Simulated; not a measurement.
**BaP: which structure is lowest**

Aim: relax 2 candidate structures of BaP by the same steps and rank them by energy.

Computed with an electronic-structure code (DFT PBE, scalar-relativistic, plane waves, PAW, unless a step's input says otherwise).

2 further runs of the same task are left out: 2 that didn't finish.

### 1 Starting point

Symmetry: P6/mmm, No. 191, hexagonal system. The conventional cell has a = 6.081 Å, b = 6.081 Å, c = 4.907 Å, α = 90.00°, β = 90.00°, γ = 120.00°. Ba (site symmetry mmm) is surrounded by 6 P at 3.02 to 3.04 Å and 4 Ba at 3.04 Å. P (site symmetry 6/mmm) has 6 Ba at 3.04 Å as nearest neighbours. P (site symmetry -6m2) is surrounded by 6 Ba at 3.02 Å.

As a file:

```cif
data_structure
_symmetry_space_group_name_H-M 'P6/mmm'
_symmetry_Int_Tables_number 191
_cell_length_a 6.0815
_cell_length_b 6.0815
_cell_length_c 4.9067
_cell_angle_alpha 90.000
_cell_angle_beta 90.000
_cell_angle_gamma 120.000
_cell_volume 157.16
loop_
_atom_site_label
_atom_site_type_symbol
_atom_site_symmetry_multiplicity
_atom_site_Wyckoff_symbol
_atom_site_fract_x
_atom_site_fract_y
_atom_site_fract_z
_atom_site_occupancy
Ba1 Ba 3 f 0.50000 0.00000 0.00000 1
P1 P 1 a 0.00000 0.00000 0.00000 1
P2 P 2 d 0.33333 0.66667 0.50000 1
```

This is candidate A: CoSn type (P6/mmm, No. 191).

### 2 Quick check of gap, pressure and forces (candidate A)

input.yaml

```yaml
crystal:
  lattice:
    - [6.0814826799, 0.0, 0.0]
    - [-3.04074134, 5.2667184935, 0.0]
    - [0.0, 0.0, 4.9066507986]
  atoms:
    - { symbol: Ba, position: [0.5, 0.0, 0.0] }
    - { symbol: Ba, position: [0.5, 0.5, 0.0] }
    - { symbol: Ba, position: [0.0, 0.5, 0.0] }
    - { symbol: P, position: [0.0, 0.0, 0.0] }
    - { symbol: P, position: [0.3333333333, 0.6666666667, 0.5] }
    - { symbol: P, position: [0.6666666667, 0.3333333333, 0.5] }
basis:
  ecutwfc: 420
kpoints:
  mp_grid: { grid: [3, 3, 4] }
hamiltonian:
  xc: pbe
scf:
  occupations: { method: gaussian, width: 0.1 }
  lower_state_search: "off"
output:
  forces: true
  stress: true
  eigenvalues: true
```

On the command line:

```bash
$ dft run input.yaml --threads 1 --pin off --max-ram 2560MiB --backend cpu --events-out ev --progress --plain --runs-dir out
```

The program printed, cut to the lines that bear on the results:

```text
Warning: RAYON_NUM_THREADS=1 ignored (pool sized by the plan → 1); use --threads N
[...]
Pseudopotentials: kind: paw
Pseudopotential: Ba, paw, valence charge 10, recommended cutoff 420 eV (normal), Ba.paw
Pseudopotential: P, paw, valence charge 5, recommended cutoff 420 eV (normal), P.paw
Functional definition: PBE
[...]
Crystal: 6 atoms, lattice volume = 157.157 Å³
Basis set: ecut = 420 eV, 3035 PW (Γ), exchange–correlation on 90×90×72 points (8 copies of the dense FFT grid, shifted against one another)
Bands: 29, of which v1, the nominal top of the filled ones, is band 23 counted from 1 (22 counted from 0)
Symmetry: 24 space group operations
Space group: P6/mmm (ITA 191), of the structure as read, at distance tolerance 5.4e-5 Å
k-points: 9 of 36
[...]
SCF iter   1: F=—  HF=-20113.061038 eV  |F-HF|=—  |Δ(HF+E_count)|=         —  Δρ=3.10e-3  dr2=3.33e-2  ethr=1.77e-3  ⟨swp⟩=12.7  Hψ=1813  notcnv=0
[...]
SCF iter   7: F=-20113.057849 eV  HF=-20113.057849 eV  |F-HF|=2.93e-8  |Δ(HF+E_count)|=   2.75e-7  Δρ=4.83e-6  dr2=5.75e-8  ethr=2.22e-10  ⟨swp⟩=9.2  Hψ=1447  notcnv=0
[...]
SCF converged after 7 iterations
Free energy (F): -20113.057849 eV
[...]
E sigma→0 (E₀):  -20113.036217 eV
Entropy (-TS):   -0.043264 eV (-7.211 meV/atom)
Fermi energy:    9.108652 eV
[...]
--- Forces (eV/Å), atoms counted from 1 ---
  atom   1  Ba    -0.00000000    -0.00000000     0.00000000
  atom   2  Ba     0.00000000     0.00000000     0.00000000
  atom   3  Ba    -0.00000000     0.00000000     0.00000000
  atom   4  P      0.00000000     0.00000000     0.00000000
  atom   5  P      0.00000000     0.00000000     0.00000000
  atom   6  P     -0.00000000    -0.00000000     0.00000000
[...]
--- Stress (GPa, compression-positive) ---
       21.073421      -0.000000       0.000000
       -0.000000      21.073421       0.000000
        0.000000       0.000000      11.331256
  P = ⅓ Tr σ = 17.8260 GPa (178.260 kbar)
--- Band table (eV; the first three rows and the last of 9) ---
[...]
```

Run time: 3.2 s. Hardware: 1 thread of Arm Neoverse V2, shared host; peak memory 0.38 GiB.

Read-out: pressure 17.8 GPa, largest force 0.00 eV/Å, gap on this mesh none (metal). Stress or forces are large, so a loose relaxation on a coarse mesh comes first.

### 3 A loose first relaxation (candidate A)

input.yaml, as its differences from that of step 2:

```diff
@@ -25 +25,6 @@
   eigenvalues: true
+relax:
+  adjacent_minimum: "off"
+  f_tol: 0.04
+  max_steps: 70
+  cell: { stress_tol: 0.4 }
```

On the command line:

```bash
$ dft run input.yaml --threads 1 --pin off --max-ram 2560MiB --backend cpu --events-out ev --progress --plain --runs-dir out
```

The program printed:

```text
Warning: RAYON_NUM_THREADS=1 ignored (pool sized by the plan → 1); use --threads N
Engine: dft, aarch64-unknown-linux-gnu
[... 4 set-up lines as earlier in the session ...]
  parameter kappa = 0.804
  parameter beta = 0.06672455060314922
  exchange = pbe_x(kappa = kappa, mu = beta*pi^2/3)
  correlation = pbe_c(beta = beta)
Crystal: 6 atoms, lattice volume = 157.157 Å³
Basis set: ecut = 420 eV, 3035 PW (Γ), exchange–correlation on 90×90×72 points (8 copies of the dense FFT grid, shifted against one another)
Bands: 29, of which v1, the nominal top of the filled ones, is band 23 counted from 1 (22 counted from 0)
[... 2 set-up lines as earlier in the session ...]
k-points: 9 of 36
Non-local potential: Ba, projectors of the file, l = 0: 3, l = 1: 2, l = 2: 2, l = 3: 2
Non-local potential: P, projectors of the file, l = 0: 2, l = 1: 2, l = 2: 2
PAW form: soft (Blöchl's): semilocal exchange-correlation on the pseudo side does not see the compensation charge
PAW one-centre angular grid: Ba, 194 points (default); XC on 64 Gauss nodes
PAW one-centre angular grid: P, 110 points (default); XC on 64 Gauss nodes
Initial density: superposition of atomic densities (neutral atoms: chi_scale 0, normalization atom), corrected by the library's trained network
Initial wavefunctions: pseudopotential atomic-orbital guess
Functional: x = pbe(κ = 0.804, μ = 0.2195149727645171), c = pbe(β = 0.06672455060314922)
SCF iter   1: F=—  HF=-20113.061037 eV  |F-HF|=—  |Δ(HF+E_count)|=         —  Δρ=3.10e-3  dr2=3.33e-2  ethr=1.77e-3  ⟨swp⟩=12.7  Hψ=1813  notcnv=0
preconditioner: auto → Kerker (q_TF=auto, 2.215 Å⁻¹)  [metal: Δε(μ)=0.020 eV  Ē_g=9.871 eV  σ=0.100 eV  W_gap=0.11  n_scr=26 (ndim 8)  ℏωp=18.5 eV  f_vac=0.008  D(μ)=8.09/eV (n_scr^D=70)]
SCF iter   2: F=—  HF=-20113.058552 eV  |F-HF|=—  |Δ(HF+E_count)|=   2.48e-3  Δρ=1.92e-3  dr2=1.24e-2  ethr=7.39e-5  ⟨swp⟩=1.9  Hψ=371  notcnv=0
SCF iter   3: F=—  HF=-20113.057567 eV  |F-HF|=—  |Δ(HF+E_count)|=   9.86e-4  Δρ=3.62e-4  dr2=3.29e-4  ethr=2.75e-5  ⟨swp⟩=2.3  Hψ=378  notcnv=0
SCF iter   4: F=—  HF=-20113.057757 eV  |F-HF|=—  |Δ(HF+E_count)|=   1.91e-4  Δρ=1.17e-4  dr2=7.49e-5  ethr=7.32e-7  ⟨swp⟩=2.2  Hψ=384  notcnv=0
SCF iter   5: F=—  HF=-20113.057842 eV  |F-HF|=—  |Δ(HF+E_count)|=   8.51e-5  Δρ=5.57e-5  dr2=1.50e-5  ethr=1.67e-7  ⟨swp⟩=2.0  Hψ=328  notcnv=0
SCF iter   6: F=—  HF=-20113.057848 eV  |F-HF|=—  |Δ(HF+E_count)|=   5.84e-6  Δρ=1.59e-5  dr2=1.07e-6  ethr=3.33e-8  ⟨swp⟩=2.0  Hψ=330  notcnv=0
SCF iter   7: F=-20113.057849 eV  HF=-20113.057849 eV  |F-HF|=2.94e-8  |Δ(HF+E_count)|=   2.75e-7  Δρ=4.82e-6  dr2=5.74e-8  ethr=2.22e-10  ⟨swp⟩=9.1  Hψ=1465  notcnv=0
SCF 1 converged in 7 iterations: F = -20113.057849 eV  dr2 = 5.74e-8
relax step   1: F+E_penalty+E_count = -20113.05784862 eV  Δ(F+E_penalty+E_count) = +0.000e0 eV  max|allowed force component| = 1.388e-17 eV/Å  Δτ_max = 0.0000 Å  P = +17.826 GPa  Ω = 157.157 Å³  (7 SCF iters, dr2 threshold 1.00e-7 eV, accepted)
Crystal: 6 atoms, lattice volume = 177.186 Å³
Basis set: ecut = 420 eV, 3485 PW (Γ), exchange–correlation on 90×90×72 points (8 copies of the dense FFT grid, shifted against one another)
Initial density: handed on by an earlier stage of this run
Initial wavefunctions: those handed on with the density
iter 1 solved again at ethr=6.00e-4 eV; its pass at ethr=3.10e-3 eV (dr2=2.70e-1 eV) is discarded
SCF iter   1: F=—  HF=-20114.916596 eV  |F-HF|=—  |Δ(HF+E_count)|=         —  Δρ=6.86e-3  dr2=2.72e-1  ethr=6.00e-4  ⟨swp⟩=1.0  Hψ=1923  notcnv=0
preconditioner: auto → LDOS  [metal: Δε(μ)=0.078 eV  Ē_g=9.731 eV  σ=0.100 eV  W_gap=0.42  n_scr=26 (ndim 8)  ℏωp=17.4 eV  f_vac=0.035  D(μ)=6.73/eV (n_scr^D=58)  β→1.0]
SCF iter   2: F=—  HF=-20114.835786 eV  |F-HF|=—  |Δ(HF+E_count)|=   8.08e-2  Δρ=3.19e-3  dr2=3.53e-2  ethr=6.00e-4  ⟨swp⟩=3.4  Hψ=512  notcnv=0
SCF iter   3: F=—  HF=-20114.832484 eV  |F-HF|=—  |Δ(HF+E_count)|=   3.30e-3  Δρ=1.01e-3  dr2=4.12e-3  ethr=7.85e-5  ⟨swp⟩=2.3  Hψ=499  notcnv=0
SCF iter   4: F=—  HF=-20114.831642 eV  |F-HF|=—  |Δ(HF+E_count)|=   8.42e-4  Δρ=1.66e-4  dr2=7.24e-5  ethr=9.14e-6  ⟨swp⟩=2.0  Hψ=439  notcnv=0
SCF iter   5: F=—  HF=-20114.831705 eV  |F-HF|=—  |Δ(HF+E_count)|=   6.33e-5  Δρ=5.19e-5  dr2=4.67e-6  ethr=1.61e-7  ⟨swp⟩=2.7  Hψ=471  notcnv=0
SCF iter   6: F=-20114.831706 eV  HF=-20114.831706 eV  |F-HF|=6.77e-9  |Δ(HF+E_count)|=   5.45e-7  Δρ=9.04e-6  dr2=2.54e-7  ethr=1.33e-9  ⟨swp⟩=10.3  Hψ=1537  notcnv=0
SCF 2 converged in 6 iterations: F = -20114.831706 eV  dr2 = 2.54e-7
relax step   2: F+E_penalty+E_count = -20114.83170587 eV  Δ(F+E_penalty+E_count) = -1.774e0 eV  max|allowed force component| = 1.609e-17 eV/Å  Δτ_max = 0.0000 Å  P = +9.037 GPa  Ω = 177.186 Å³  energy of the carried Pulay correction = -1.015e-3 eV  (6 SCF iters, dr2 threshold 6.00e-7 eV, accepted)
Crystal: 6 atoms, lattice volume = 194.564 Å³
Basis set: ecut = 420 eV, 3797 PW (Γ), exchange–correlation on 90×90×72 points (8 copies of the dense FFT grid, shifted against one another)
iter 1 solved again at ethr=2.91e-3 eV; its pass at ethr=3.10e-3 eV (dr2=1.31e0 eV) is discarded
SCF iter   1: F=—  HF=-20115.929111 eV  |F-HF|=—  |Δ(HF+E_count)|=         —  Δρ=1.31e-2  dr2=1.31e0  ethr=2.91e-3  ⟨swp⟩=1.1  Hψ=2033  notcnv=0
preconditioner: auto → LDOS  [metal: Δε(μ)=0.042 eV  Ē_g=9.647 eV  σ=0.100 eV  W_gap=0.23  n_scr=26 (ndim 8)  ℏωp=16.6 eV  f_vac=0.035  D(μ)=7.13/eV (n_scr^D=58)  β→1.0]
SCF iter   2: F=—  HF=-20115.815141 eV  |F-HF|=—  |Δ(HF+E_count)|=   1.14e-1  Δρ=3.11e-3  dr2=6.30e-2  ethr=2.91e-3  ⟨swp⟩=1.4  Hψ=314  notcnv=0
SCF iter   3: F=—  HF=-20115.813720 eV  |F-HF|=—  |Δ(HF+E_count)|=   1.42e-3  Δρ=1.17e-3  dr2=1.07e-2  ethr=1.40e-4  ⟨swp⟩=2.1  Hψ=489  notcnv=0  defer=1
SCF iter   4: F=—  HF=-20115.813013 eV  |F-HF|=—  |Δ(HF+E_count)|=   7.07e-4  Δρ=5.17e-4  dr2=1.42e-3  ethr=2.38e-5  ⟨swp⟩=2.1  Hψ=356  notcnv=0  defer=1
SCF iter   5: F=—  HF=-20115.812958 eV  |F-HF|=—  |Δ(HF+E_count)|=   5.55e-5  Δρ=2.38e-4  dr2=1.99e-4  ethr=3.15e-6  ⟨swp⟩=1.9  Hψ=363  notcnv=0  defer=1
SCF iter   6: F=—  HF=-20115.813023 eV  |F-HF|=—  |Δ(HF+E_count)|=   6.54e-5  Δρ=3.79e-5  dr2=8.12e-6  ethr=4.42e-7  ⟨swp⟩=2.3  Hψ=370  notcnv=0  defer=1
SCF iter   7: F=-20115.813024 eV  HF=-20115.813024 eV  |F-HF|=5.49e-8  |Δ(HF+E_count)|=   6.38e-7  Δρ=6.46e-6  dr2=9.20e-8  ethr=1.33e-9  ⟨swp⟩=11.3  Hψ=1867  notcnv=0
SCF 3 converged in 7 iterations: F = -20115.813024 eV  dr2 = 9.20e-8
relax step   3: F+E_penalty+E_count = -20115.81302359 eV  Δ(F+E_penalty+E_count) = -9.813e-1 eV  max|allowed force component| = 7.324e-18 eV/Å  Δτ_max = 0.0000 Å  P = +4.594 GPa  Ω = 194.564 Å³  energy of the carried Pulay correction = -1.811e-3 eV  (7 SCF iters, dr2 threshold 6.00e-7 eV, accepted)
[... from here on, the SCF cycles and remarks between the steps are left out ...]
relax step   4: F+E_penalty+E_count = -20116.46501287 eV  Δ(F+E_penalty+E_count) = -6.520e-1 eV  max|allowed force component| = 6.746e-18 eV/Å  Δτ_max = 0.0000 Å  P = +2.237 GPa  Ω = 208.569 Å³  energy of the carried Pulay correction = -2.408e-3 eV  (8 SCF iters, dr2 threshold 6.00e-7 eV, accepted)
relax step   5: F+E_penalty+E_count = -20116.95978531 eV  Δ(F+E_penalty+E_count) = -4.948e-1 eV  max|allowed force component| = 4.481e-18 eV/Å  Δτ_max = 0.0000 Å  P = +1.078 GPa  Ω = 218.026 Å³  energy of the carried Pulay correction = -2.799e-3 eV  (7 SCF iters, dr2 threshold 6.00e-7 eV, accepted)
relax step   6: F+E_penalty+E_count = -20117.25397464 eV  Δ(F+E_penalty+E_count) = -2.942e-1 eV  max|allowed force component| = 9.204e-18 eV/Å  Δτ_max = 0.0000 Å  P = +0.632 GPa  Ω = 224.202 Å³  energy of the carried Pulay correction = -3.057e-3 eV  (8 SCF iters, dr2 threshold 6.00e-7 eV, accepted)
relax step   7: F+E_penalty+E_count = -20117.28034631 eV  Δ(F+E_penalty+E_count) = -2.637e-2 eV  max|allowed force component| = 9.228e-18 eV/Å  Δτ_max = 0.0000 Å  P = -0.627 GPa  Ω = 234.381 Å³  energy of the carried Pulay correction = -3.435e-3 eV  (8 SCF iters, dr2 threshold 6.00e-7 eV, accepted)
relax step   8: F+E_penalty+E_count = -20117.28966153 eV  Δ(F+E_penalty+E_count) = -9.315e-3 eV  max|allowed force component| = 1.060e-17 eV/Å  Δτ_max = 0.0000 Å  P = -0.015 GPa  Ω = 229.890 Å³  energy of the carried Pulay correction = -3.275e-3 eV  (7 SCF iters, dr2 threshold 6.00e-7 eV, accepted)
relax step   9: F+E_penalty+E_count = -20117.51157431 eV  Δ(F+E_penalty+E_count) = -2.219e-1 eV  max|allowed force component| = 1.012e-17 eV/Å  Δτ_max = 0.0000 Å  P = +0.918 GPa  Ω = 229.890 Å³  stress off target by 1.32e0 GPa  SCF on the basis re-selected at this cell (its energy is not comparable with the rows above)  (6 SCF iters)
relax step  10: F+E_penalty+E_count = -20117.56472446 eV  Δ(F+E_penalty+E_count) = -5.315e-2 eV  max|allowed force component| = 1.176e-17 eV/Å  Δτ_max = 0.0000 Å  P = +0.287 GPa  Ω = 237.198 Å³  energy of the carried Pulay correction = -2.729e-4 eV  (7 SCF iters, dr2 threshold 6.00e-7 eV, accepted)
relax step  11: F+E_penalty+E_count = -20117.57563571 eV  Δ(F+E_penalty+E_count) = -1.091e-2 eV  max|allowed force component| = 1.503e-17 eV/Å  Δτ_max = 0.0000 Å  P = -0.007 GPa  Ω = 241.474 Å³  energy of the carried Pulay correction = -4.915e-4 eV  (7 SCF iters, dr2 threshold 5.37e-7 eV, accepted)
iter 1 solved again at ethr=4.02e-7 eV; its pass at ethr=3.10e-3 eV (dr2=1.81e-4 eV) is discarded
SCF iter   1: F=—  HF=-20117.576299 eV  |F-HF|=—  |Δ(HF+E_count)|=         —  Δρ=3.04e-5  dr2=3.74e-7  ethr=4.02e-7  ⟨swp⟩=3.8  Hψ=2418  notcnv=0
preconditioner: auto → Kerker (q_TF=auto, 2.062 Å⁻¹)  [metal: Δε(μ)=0.018 eV  Ē_g=9.569 eV  σ=0.100 eV  W_gap=0.10  n_scr=32 (ndim 8)  ℏωp=14.9 eV  f_vac=0.000  D(μ)=13.94/eV (n_scr^D=130)]
SCF iter   2: F=—  HF=-20117.576368 eV  |F-HF|=—  |Δ(HF+E_count)|=   6.83e-5  Δρ=1.64e-5  dr2=1.56e-7  ethr=8.30e-10  ⟨swp⟩=2.9  Hψ=512  notcnv=0
SCF iter   3: F=—  HF=-20117.576369 eV  |F-HF|=—  |Δ(HF+E_count)|=   1.30e-6  Δρ=2.10e-6  dr2=2.45e-8  ethr=3.47e-10  ⟨swp⟩=2.1  Hψ=413  notcnv=0
SCF iter   4: F=—  HF=-20117.576369 eV  |F-HF|=—  |Δ(HF+E_count)|=   3.48e-9  Δρ=1.29e-6  dr2=8.50e-9  ethr=5.45e-11  ⟨swp⟩=2.1  Hψ=328  notcnv=0
iter 5 did not close the SCF: its close was put off for the readings that it lacked (scf_convergence_deferred on its scf_iter line)
SCF iter   5: F=-20117.576369 eV  HF=-20117.576369 eV  |F-HF|=1.06e-10  |Δ(HF+E_count)|=   2.74e-9  Δρ=2.62e-7  dr2=2.45e-10  ethr=1.89e-11  ⟨swp⟩=2.0  Hψ=360  notcnv=0
SCF iter   6: F=-20117.576369 eV  HF=-20117.576369 eV  |F-HF|=2.55e-11  |Δ(HF+E_count)|=  1.27e-10  Δρ=1.01e-7  dr2=4.57e-11  ethr=1.00e-12  ⟨swp⟩=8.3  Hψ=1276  notcnv=0
SCF 12 converged in 6 iterations: F = -20117.576369 eV  dr2 = 4.57e-11
relax step  12: F+E_penalty+E_count = -20117.57636886 eV  Δ(F+E_penalty+E_count) = -7.332e-4 eV  max|allowed force component| = 1.590e-17 eV/Å  Δτ_max = 0.0000 Å  P = -0.005 GPa  Ω = 241.474 Å³  stress off target by 1.15e-1 GPa  SCF on the basis re-selected at this cell (its energy is not comparable with the rows above)  (6 SCF iters)
basis re-selected at this cell: Δ(F+E_penalty+E_count) = -7.332e-4 eV, ΔP = +0.002 GPa vs the last step (what re-selecting the basis moved, of the pressure what is left beyond the Pulay correction that the steps carried, after the strain that the cell walked since its last selection, with what the two solves' SCF thresholds leave and, on support functions, any second-order correction that the steps lacked; it is no measure of the basis error at this ecutwfc). This SCF's stress stands 1.15e-1 GPa from its target on what of the cell is left free (relax.cell.stress_tol is 4.00e-1 GPa) and its largest allowed force component is 1.59e-17 eV/Å (relax.f_tol is 4.00e-2 eV/Å): within both
SCF converged after 6 iterations
Free energy (F): -20117.576369 eV
Harris-Foulkes:  -20117.576369 eV  (|F-HF|=2.55e-11)
Internal energy: -20117.506688 eV  (E = F + TS)
E sigma→0 (E₀):  -20117.541529 eV
Entropy (-TS):   -0.069680 eV (-11.613 meV/atom)
Fermi energy:    4.555620 eV
--- Per-component energies (eV) ---
  E_band       = -235.959194
  E_kinetic    = 709.828379
  E_local      = -1526.213861  (includes V_loc(G=0)·N_el)
  E_nonlocal   = 272.893073
  E_hartree    = 510.741291
  E_xc         = -684.985010
  E_vxc        = -584.048448  (∫ρ·V_xc dr)
  E_paw        = -17385.471483  (= ΣΔE_a)
  E_vpaw       = -129.901002  (= ΣTr[D̂ρ^β])
  E_aug_tail   = 0.000004  (compensation charges beyond the density's cutoff)
  E_ewald      = -2014.299081
  E_smearing   = -0.069680  (= −TS)
  E_closure    = 0.000000  (closes the sum)
  Σ components = -20117.576369   (vs F -20117.576369, Δ=0.00e0)
--- Forces (eV/Å), atoms counted from 1 ---
  atom   1  Ba     0.00000000     0.00000000     0.00000000
  atom   2  Ba     0.00000000    -0.00000000     0.00000000
  atom   3  Ba     0.00000000     0.00000000     0.00000000
  atom   4  P     -0.00000000     0.00000000     0.00000000
  atom   5  P      0.00000000     0.00000000    -0.00000000
  atom   6  P     -0.00000000    -0.00000000     0.00000000
  max |Σ_I F_I| component: 1.73e-18 eV/Å
--- Stress (GPa, compression-positive) ---
        0.050467      -0.000000       0.000000
        0.000000       0.050467      -0.000000
        0.000000      -0.000000      -0.115440
  P = ⅓ Tr σ = -0.0048 GPa (-0.048 kbar)
--- Band table (eV; the first three rows and the last of 9) ---
  k-point 0: bands = ["-22.4988", "-22.4131", "-22.4131", "-8.6111", "-7.9672", "-7.9672", "-7.5985", "-7.5225", "-7.4387", "-7.4387", "-7.4035", "-7.4035", "-3.9002", "-3.6006", "-2.7305", "3.0946", "3.0946", "3.3501", "4.1716", "4.1716", "4.9642", "4.9648", "4.9648", "5.3437", "5.6926", "6.7359", "6.7359", "6.8379", "8.3609"]
  k-point 1: bands = ["-22.4871", "-22.4033", "-22.4033", "-8.4753", "-7.9420", "-7.9402", "-7.9402", "-7.6240", "-7.6240", "-7.5097", "-7.3808", "-7.3808", "-3.5442", "-3.3152", "-3.2795", "3.3292", "3.7783", "3.7783", "3.9102", "3.9102", "4.0707", "4.5394", "4.5798", "4.5798", "6.9523", "6.9523", "7.0732", "7.5009", "8.1776"]
  k-point 2: bands = ["-22.4754", "-22.3934", "-22.3934", "-8.3224", "-8.2285", "-7.9130", "-7.9130", "-7.7983", "-7.7983", "-7.4968", "-7.3576", "-7.3576", "-3.7773", "-3.4479", "-2.7553", "2.3058", "3.4573", "3.4573", "3.9543", "4.6338", "4.6338", "4.6648", "4.6648", "4.7658", "6.7039", "6.7039", "7.4820", "7.4820", "7.6103"]
  k-point 8: bands = ["-22.4347", "-22.4347", "-22.3934", "-8.0303", "-8.0303", "-7.9543", "-7.9543", "-7.8268", "-7.7988", "-7.6231", "-7.6231", "-7.4664", "-3.3982", "-3.2678", "-3.2678", "3.4331", "3.4331", "3.5744", "3.7862", "4.0330", "4.0330", "4.2773", "4.2773", "4.6326", "7.4793", "8.1462", "8.1462", "8.1632", "8.5407"]
--- Relaxed structure (10 steps of the walk, 10 accepted, 2 SCFs on fresh bases) ---
  F+E_penalty+E_count = -20117.57636886 eV   max|allowed force component| = 1.590e-17 eV/Å   (the final SCF, on the basis selected at the relaxed cell)
  cell:  # Å, volume = 241.4735 Å³
    - [7.997769506181355, 3.796383557263416e-11, 0.0]
    - [-3.9988847531235545, 6.926271565946595, 0.0]
    - [0.0, 0.0, 4.359142995318571]
  atoms:
    - { symbol: Ba, position: [0.5, 4.0389678347315804e-28, 0.0] }
    - { symbol: Ba, position: [0.5, 0.5000000000000002, 0.0] }
    - { symbol: Ba, position: [0.0, 0.5000000000000001, 0.0] }
    - { symbol: P, position: [6.372983600592042e-35, 8.875341400849946e-35, 0.0] }
    - { symbol: P, position: [0.3333333333333333, 0.666666666666667, 0.5000000000000001] }
    - { symbol: P, position: [0.6666666666666667, 0.3333333333333334, 0.5000000000000001] }
```

Wall time 51 s (1 thread of Arm Neoverse V2, shared host); peak memory 0.45 GiB.

Step by step:

| step | energy from step 1 (eV/cell) | largest force component (eV/Å) | pressure (GPa) | volume (Å³) |
| --- | --- | --- | --- | --- |
| 1 | 0.0000 | 0.0000 | 17.83 | 157.16 |
| 2 | -1.7739 | 0.0000 | 9.04 | 177.19 |
| 3 | -2.7552 | 0.0000 | 4.59 | 194.56 |
| 4 | -3.4072 | 0.0000 | 2.24 | 208.57 |
| 5 | -3.9019 | 0.0000 | 1.08 | 218.03 |
| 6 | -4.1961 | 0.0000 | 0.63 | 224.20 |
| 7 | -4.2225 | 0.0000 | -0.63 | 234.38 |
| 8 | -4.2318 | 0.0000 | -0.01 | 229.89 |
| 9 | -4.4537 | 0.0000 | 0.92 | 229.89 |
| 10 | -4.5069 | 0.0000 | 0.29 | 237.20 |
| 11 | -4.5178 | 0.0000 | -0.01 | 241.47 |
| 12 | -4.5185 | 0.0000 | 0.00 | 241.47 |

Step 1 is the start. Steps 9, 12 each repeat the geometry before them on a plane-wave basis chosen anew, so the energy can jump there without any move.

|  | before | after | change |
| --- | --- | --- | --- |
| a (Å) | 6.081 | 7.998 | +31.5 % |
| b (Å) | 6.081 | 7.998 | +31.5 % |
| c (Å) | 4.907 | 4.359 | -11.2 % |
| volume (Å³/atom) | 26.19 | 40.25 | +53.7 % |
| shortest distance (Å) | 3.017 | 3.175 | +5.2 % |
| space group (0.01 Å) | P6/mmm | P6/mmm | same |

Forces and stress were held to the start's 24 operations: a distortion of lower symmetry was not tested.

(Continued in part 2 of 2.)
